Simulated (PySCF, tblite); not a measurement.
# C₆H₆BrPS: geometry, infrared bands and NMR shifts

Wanted: the infrared bands and NMR shifts of C₆H₆BrPS (`CSc1ccc(Br)pc1`), by calculation.

The runs use tblite 0.8.0 and PySCF 2.14.0, with density-fitted response routines of our own; the level of theory stands in each step. All values are computed, except where a source is named. Atoms count from 0, in the outputs and in this text.

## (1) The molecule as given

15 atoms, charge 0, multiplicity 1; geometry from: force field or distance geometry start.

Bonds of the start (Å): C0–S1 1.83, S1–C2 1.80, C2–C3 1.42, C3–C4 1.42, C4–C5 1.38, C5–Br6 1.89, C5–P7 1.85, P7–C8 1.84, C8–C2 1.39, C0–H9 1.10, C0–H10 1.08, C0–H11 1.09, C3–H12 1.08, C4–H13 1.09, C8–H14 1.09.

## (2) Geometry optimisation with GFN2-xTB

The job: settings as JSON, then the geometry in Å.

```
{"job": {"kind": "relax", "xc": "GFN2-xTB", "basis": "xTB"}, "charge": 0, "multiplicity": 1}
C      2.844800    -0.097000    -0.189900
S      1.670700     0.844700    -1.232400
C      0.152000     0.481500    -0.339200
C     -0.843100    -0.228500    -1.053100
C     -2.101500    -0.578600    -0.505500
C     -2.538500    -0.254900     0.768100
Br    -4.267300    -0.794600     1.311500
P     -1.504700     0.663000     1.993800
C     -0.012400     0.960300     0.960500
H      2.524400    -1.142300    -0.114500
H      3.827300    -0.055300    -0.644100
H      2.893500     0.332200     0.816000
H     -0.637600    -0.549700    -2.058600
H     -2.772900    -1.132000    -1.168500
H      0.760900     1.559200     1.433900
```

The run is started by

```console
OMP_NUM_THREADS=1 python probes_run.py task.json out
```

One launch serves the whole session: the jobs run in the order shown.

Output:

```text
step      E/eV     max force
  0    -699.27805    2.814
  1    -699.49129    1.424
  2    -699.57595    0.745
  3    -699.59705    0.483
  4    -699.61882    0.373
  5    -699.62522    0.287
  6    -699.63424    0.241
  7    -699.63770    0.156
  8    -699.64055    0.141
  9    -699.64186    0.100
 10    -699.64297    0.092
 11    -699.64373    0.066
 12    -699.64432    0.064
 13    -699.64480    0.076
 14    -699.64528    0.088
 15    -699.64570    0.061
 16    -699.64602    0.048
 17    -699.64628    0.043
 18    -699.64655    0.063
 19    -699.64689    0.063
 20    -699.64731    0.055
 21    -699.64776    0.054
 22    -699.64818    0.060
 23    -699.64858    0.073
 24    -699.64905    0.064
 25    -699.64969    0.078
 26    -699.65053    0.078
 27    -699.65131    0.089
 28    -699.65181    0.082
 29    -699.65213    0.058
 30    -699.65249    0.052
 31    -699.65306    0.071
 32    -699.65378    0.075
 33    -699.65441    0.062
 34    -699.65481    0.049
 35    -699.65512    0.042
 36    -699.65549    0.053
 37    -699.65595    0.060
 38    -699.65642    0.057
 39    -699.65690    0.062
 40    -699.65747    0.066
 41    -699.65827    0.084
 42    -699.65915    0.078
 43    -699.65983    0.057
 44    -699.66030    0.059
 45    -699.66077    0.067
 46    -699.66140    0.084
 47    -699.66208    0.068
 48    -699.66260    0.051
 49    -699.66300    0.053
 50    -699.66341    0.073
 51    -699.66395    0.075
 52    -699.66472    0.050
 53    -699.66504    0.044
 54    -699.66547    0.058
 55    -699.66610    0.071
 56    -699.66708    0.097
 57    -699.66824    0.102
 58    -699.66950    0.085
 59    -699.67113    0.121
 60    -699.67154    0.262
 61    -699.67642    0.174
 62    -699.68114    0.188
 63    -699.68453    0.424
 64    -699.69147    0.131
 65    -699.69461    0.116
 66    -699.69552    0.364
 67    -699.70061    0.123
 68    -699.70356    0.103
 69    -699.71218    0.136
 70    -699.71386    0.136
 71    -699.71826    0.133
 72    -699.72135    0.107
 73    -699.72433    0.139
 74    -699.72678    0.130
 75    -699.72889    0.135
 76    -699.73104    0.131
 77    -699.73279    0.089
 78    -699.73394    0.059
 79    -699.73442    0.058
 80    -699.73488    0.039
 81    -699.73531    0.041
 82    -699.73572    0.048
 83    -699.73606    0.051
 84    -699.73632    0.048
 85    -699.73655    0.034
 86    -699.73676    0.027
 87    -699.73689    0.020
 88    -699.73696    0.018
 89    -699.73702    0.018
 90    -699.73707    0.020
 91    -699.73712    0.021
 92    -699.73717    0.018
 93    -699.73724    0.024
 94    -699.73732    0.030
 95    -699.73743    0.029
 96    -699.73755    0.030
 97    -699.73769    0.034
 98    -699.73788    0.041
 99    -699.73812    0.047
100    -699.73838    0.042
101    -699.73855    0.026
102    -699.73864    0.023
103    -699.73871    0.033
104    -699.73877    0.025
105    -699.73885    0.014
106    -699.73889    0.015
107    -699.73896    0.018
108    -699.73901    0.024
109    -699.73909    0.029
110    -699.73920    0.029
111    -699.73935    0.030
112    -699.73953    0.029
113    -699.73969    0.026
114    -699.73982    0.030
115    -699.73992    0.027
116    -699.74000    0.021
117    -699.74009    0.023
118    -699.74016    0.019
119    -699.74021    0.015
120    -699.74023    0.012
121    -699.74026    0.009
```

The steps of the relaxation: (not every step is listed)

```tsv
step	energy from step 0 (eV)	largest force (eV/Å)
0	0.0000	2.8145
1	-0.2132	1.4237
2	-0.2979	0.7450
3	-0.3190	0.4827
4	-0.3408	0.3735
5	-0.3472	0.2868
6	-0.3562	0.2409
7	-0.3596	0.1560
8	-0.3625	0.1414
18	-0.3685	0.0628
28	-0.3738	0.0823
38	-0.3784	0.0574
48	-0.3845	0.0515
58	-0.3914	0.0854
68	-0.4255	0.1031
78	-0.4559	0.0586
88	-0.4589	0.0177
98	-0.4598	0.0407
108	-0.4610	0.0241
116	-0.4620	0.0207
117	-0.4620	0.0227
118	-0.4621	0.0186
119	-0.4622	0.0146
120	-0.4622	0.0119
121	-0.4622	0.0090
```

Distances of close pairs at the start and the end, largest changes first:

```tsv
bond	before (Å)	after (Å)	change (Å)
C5–P7	1.848	1.738	-0.110
P7–C8	1.839	1.733	-0.106
C3–C4	1.416	1.378	-0.038
S1–C2	1.799	1.769	-0.030
C5–Br6	1.891	1.917	+0.027
C2–C3	1.416	1.397	-0.018
C0–S1	1.831	1.814	-0.017
C2–C8	1.395	1.380	-0.015
```

The next job starts from the end point, and lists it.

## (3) Harmonic vibrations with GFN2-xTB

The job: settings as JSON, then the geometry in Å.

```
{"job": {"kind": "ir", "xc": "GFN2-xTB", "basis": "xTB"}, "charge": 0, "multiplicity": 1}
C      2.941450     0.307337    -0.077434
S      1.648373    -0.049159    -1.298714
C      0.140276    -0.047912    -0.374131
C     -0.999541    -0.303486    -1.140965
C     -2.270375    -0.349474    -0.610070
C     -2.523679    -0.145134     0.734176
Br    -4.343722    -0.241645     1.329597
P     -1.341349     0.192062     1.962659
C      0.090215     0.180569     0.985707
H      2.970951    -0.474530     0.675965
H      3.871506     0.312632    -0.637386
H      2.776266     1.283625     0.368991
H     -0.867454    -0.473639    -2.198969
H     -3.102046    -0.554245    -1.270257
H      1.004715     0.370988     1.528919
```

Output:

```text
mode    cm-1     km/mol
  1      33.5      1.48
  2      75.8      4.53
  3     139.4      0.40
  4     189.5      0.13
  5     204.4      0.36
  6     223.8      3.00
  7     244.5      0.05
  8     290.0      0.15
  9     322.5      0.71
 10     387.6      0.07
 11     398.8      2.99
 12     493.2      0.56
 13     582.6      0.46
 14     630.8      6.63
 15     734.5      8.97
 16     772.4     20.55
 17     832.2      4.45
 18     844.9      1.76
 19     903.2      5.67
 20     905.3     60.23
 21     910.1      0.09
 22     934.9      0.84
 23     954.4      4.72
 24    1093.5     70.87
 25    1168.6      6.67
 26    1250.2      0.13
 27    1299.7     14.34
 28    1315.9      4.79
 29    1370.0     68.63
 30    1449.2     12.79
 31    1451.8      7.50
 32    1490.2     21.47
 33    1521.7     20.26
 34    3025.3      2.53
 35    3033.5      6.52
 36    3057.9      0.83
 37    3068.0     17.55
 38    3075.9      4.31
 39    3093.9      6.53
```

The strongest bands and the atoms that carry them (share of the mass-weighted mode):

```tsv
cm⁻¹	km/mol	atoms
772	20.6	H14 58 %, H12 13 %, C8 13 %
905	60.2	C5 50 %, C3 21 %
1094	70.9	H14 32 %, C2 25 %, C3 13 %, H13 10 %
1300	14.3	C5 18 %, H14 16 %, C2 13 %, H13 11 %
1370	68.6	C4 25 %, C2 22 %, C8 20 %, H12 13 %
1490	21.5	C3 54 %, C2 16 %, C4 11 %
1522	20.3	C4 35 %, C2 25 %, C8 16 %
3068	17.6	H13 89 %
```

## (4) Shielding tensors: PBE0/pcSseg-1

The job, as its differences from that of step 3:

```diff
@@ -1,2 +1,2 @@
-{"job": {"kind": "ir", "xc": "GFN2-xTB", "basis": "xTB"}, "charge": 0, "multiplicity": 1}
+{"job": {"kind": "nmr", "xc": "PBE0", "basis": "pcSseg-1"}, "charge": 0, "multiplicity": 1}
 C      2.941450     0.307337    -0.077434
```

Method: GIAO PBE0/pcSseg-1 NMR shielding, non-relativistic, gas phase.

Output:

```text
coarse grid: 65976 points
cycle   1  E = -3544.7207961827  dE =  2.010e-01  |g| = 7.414e-01  |ddm| = 4.310e+00
cycle   2  E = -3544.7170772940  dE =  3.719e-03  |g| = 4.843e-01  |ddm| = 6.531e-01
cycle   3  E = -3544.7381585101  dE = -2.108e-02  |g| = 2.354e-01  |ddm| = 6.028e-01
cycle   4  E = -3544.7525286912  dE = -1.437e-02  |g| = 7.780e-02  |ddm| = 3.418e-01
cycle   5  E = -3544.7539513930  dE = -1.423e-03  |g| = 2.220e-02  |ddm| = 9.299e-02
cycle   6  E = -3544.7540811802  dE = -1.298e-04  |g| = 4.654e-03  |ddm| = 2.832e-02
cycle   7  E = -3544.7540857329  dE = -4.553e-06  |g| = 2.187e-03  |ddm| = 8.258e-03
final grid: 136232 points
cycle   8  E = -3544.7541119334  dE =  3.428e-06  |g| = 4.062e-03  |ddm| = 8.026e-03
cycle   9  E = -3544.7540979701  dE =  1.396e-05  |g| = 7.938e-03  |ddm| = 1.478e-02
cycle  10  E = -3544.7541167974  dE = -1.883e-05  |g| = 5.360e-04  |ddm| = 9.748e-03
cycle  11  E = -3544.7541168689  dE = -7.152e-08  |g| = 8.671e-05  |ddm| = 5.747e-04
cycle  12  E = -3544.7541168713  dE = -2.332e-09  |g| = 2.078e-05  |ddm| = 1.371e-04
cycle  13  E = -3544.7541168714  dE = -1.037e-10  |g| = 6.697e-06  |ddm| = 2.674e-05
converged SCF energy = -3544.7541168714

GIAO shielding tensors (ppm)
atom      isotropic    diamagn.    paramagn.     s11        s22        s33       span
  0 C      168.059     252.311     -84.252    159.031    162.530    182.616     23.586
  1 S      461.141    1057.068    -595.927    304.140    374.467    704.816    400.676
  2 C       34.714     260.488    -225.774    -53.093      0.677    156.559    209.652
  3 C       53.912     252.666    -198.754    -40.817     43.072    159.480    200.297
  4 C       44.114     249.887    -205.773    -58.557     40.820    150.079    208.636
  5 C        9.626     260.325    -250.699   -136.170     49.804    115.244    251.414
  6 Br    1904.560    3120.065   -1215.505   1373.519   1489.651   2850.509   1476.990
  7 P       79.054     965.794    -886.740   -172.108    -44.402    453.673    625.782
  8 C       33.893     260.351    -226.458   -120.729     45.718    176.689    297.418
  9 H       29.261      30.784      -1.523     24.696     26.759     36.327     11.631
 10 H       29.356      27.944       1.412     23.977     26.565     37.525     13.548
 11 H       29.268      30.787      -1.519     24.712     26.772     36.321     11.608
 12 H       24.225      31.518      -7.293     19.183     23.617     29.875     10.692
 13 H       23.595      29.580      -5.985     17.952     22.970     29.864     11.912
 14 H       23.590      34.206     -10.616     19.353     19.948     31.468     12.114
```

It took 1.9 min on 1 thread, shared host.

The references, computed at this level on geometries of the same kind, shield at (ppm): ¹H TMS 31.72, ¹³C TMS 186.9, ³¹P H3PO4 318.4, ³³S CS2 504, ⁷⁹Br HBr 2622. Their shielding less the atom's gives the shift. The references are single molecules in the gas phase, so shifts against H2O, NH3, PH3, H3PO4 or CFCl3 are not on the usual liquid scales and can be off by tens of ppm. Atoms listed in one row are averaged.

```tsv
atoms	environment	σ (ppm)	δ (ppm)	δ scaled to CDCl3
C5	aromatic carbon bearing bromine	9.6	177.3	156.3
C8	aromatic CH	33.9	153.0	147.4
C2	aromatic carbon bearing sulfur	34.7	152.2	142.2
C4	aromatic CH	44.1	142.8	137.5
C3	aromatic CH	53.9	133.0	127.9
C0	methyl carbon bonded to S	168.1	18.9	12.1
H14	hydrogen on an aromatic CH	23.59	8.13	7.77
H13	hydrogen on an aromatic CH	23.60	8.12	7.76
H12	hydrogen on an aromatic CH	24.23	7.49	7.17
H9, H10, H11	hydrogen on a methyl carbon bonded to S	29.29	2.42	2.39
S1	sulfide sulfur	461	43	–
Br6	bromine bonded to C	1905	717	–
P7	phosphorus bonded to 2 C, in a 6-membered ring	79.1	239.3	–
```

The scaled column applies a straight-line fit of computed shieldings to shifts measured in CDCl3, with any fitted terms for Cl, Br or S neighbours (root-mean-square error 0.16 ppm for H, 1.9 ppm for C).

Charges from the same density, by scheme (e):

```tsv
atoms	Mulliken	IAO	Hirshfeld	ESP fit
C0	-0.41	-0.51	-0.11	-0.39
S1	0.09	0.16	0.03	-0.13
C2	-0.29	-0.09	-0.01	-0.17
C3	-0.04	-0.15	-0.05	-0.02
C4	0.12	-0.13	-0.05	-0.19
C5	-0.49	-0.29	-0.06	0.04
Br6	-0.07	0.01	-0.03	-0.05
P7	0.59	0.41	0.10	-0.16
C8	-0.35	-0.41	-0.12	0.18
```

Mayer bond orders: C0–S1 1.01, S1–C2 1.08, C2–C3 1.33, C3–C4 1.50, C4–C5 1.32, C5–Br6 1.04, C5–P7 1.25, P7–C8 1.30, C8–C2 1.39.

Ring of atoms C2, C3, C4, C5, P7, C8: NICS(0) -6.9, NICS(1) -9.4, NICS(1)zz -21.9 ppm (means of both faces).

## (5) Results

| quantity | value |
| --- | --- |
| strongest single infrared mode (GFN2-xTB) | 1094 cm⁻¹, 71 km/mol |
| zero-point energy (GFN2-xTB) | 62.6 kcal/mol |
| ¹³C shifts against TMS (PBE0/pcSseg-1) | 177.3, 153.0, 152.2, 142.8, 133.0, 18.9 ppm |
| ¹H shifts against TMS (PBE0/pcSseg-1, means over atoms taken as alike) | 8.13, 8.12, 7.49, 2.42 ppm |
| ³³S shifts against CS2 (PBE0/pcSseg-1) | 43 ppm |
| ⁷⁹Br shifts against HBr (PBE0/pcSseg-1) | 717 ppm |
| ³¹P shifts against H3PO4 (PBE0/pcSseg-1) | 239.3 ppm |

**Reading.** Over 121 steps the energy fell by 0.462 eV; of the close pairs, C5–P7 changed most, 1.848 to 1.738 Å. All 39 modes are real, so the xTB geometry is a minimum. The strongest single mode, at 1094 cm⁻¹, is carried by H14, C2, C3, H13. GFN2-xTB is a fitted tight-binding method: band positions and strengths are rough. Its intensities can rank the bands wrongly. C5 stands next to heavy halogen, whose spin-orbit shielding this run leaves out, so the computed shift lies too far downfield, most of all for carbon beside Br or I. At PBE0/pcSseg-1: Shielding is most anisotropic at Br6 (span 1477 ppm, paramagnetic term -1216 ppm). NICS(1)zz of -22 ppm above the planar ring from C2 marks a diatropic (aromatic) ring current. Spin-orbit coupling is left out, which matters for shieldings and couplings at and beside the heavy atoms.
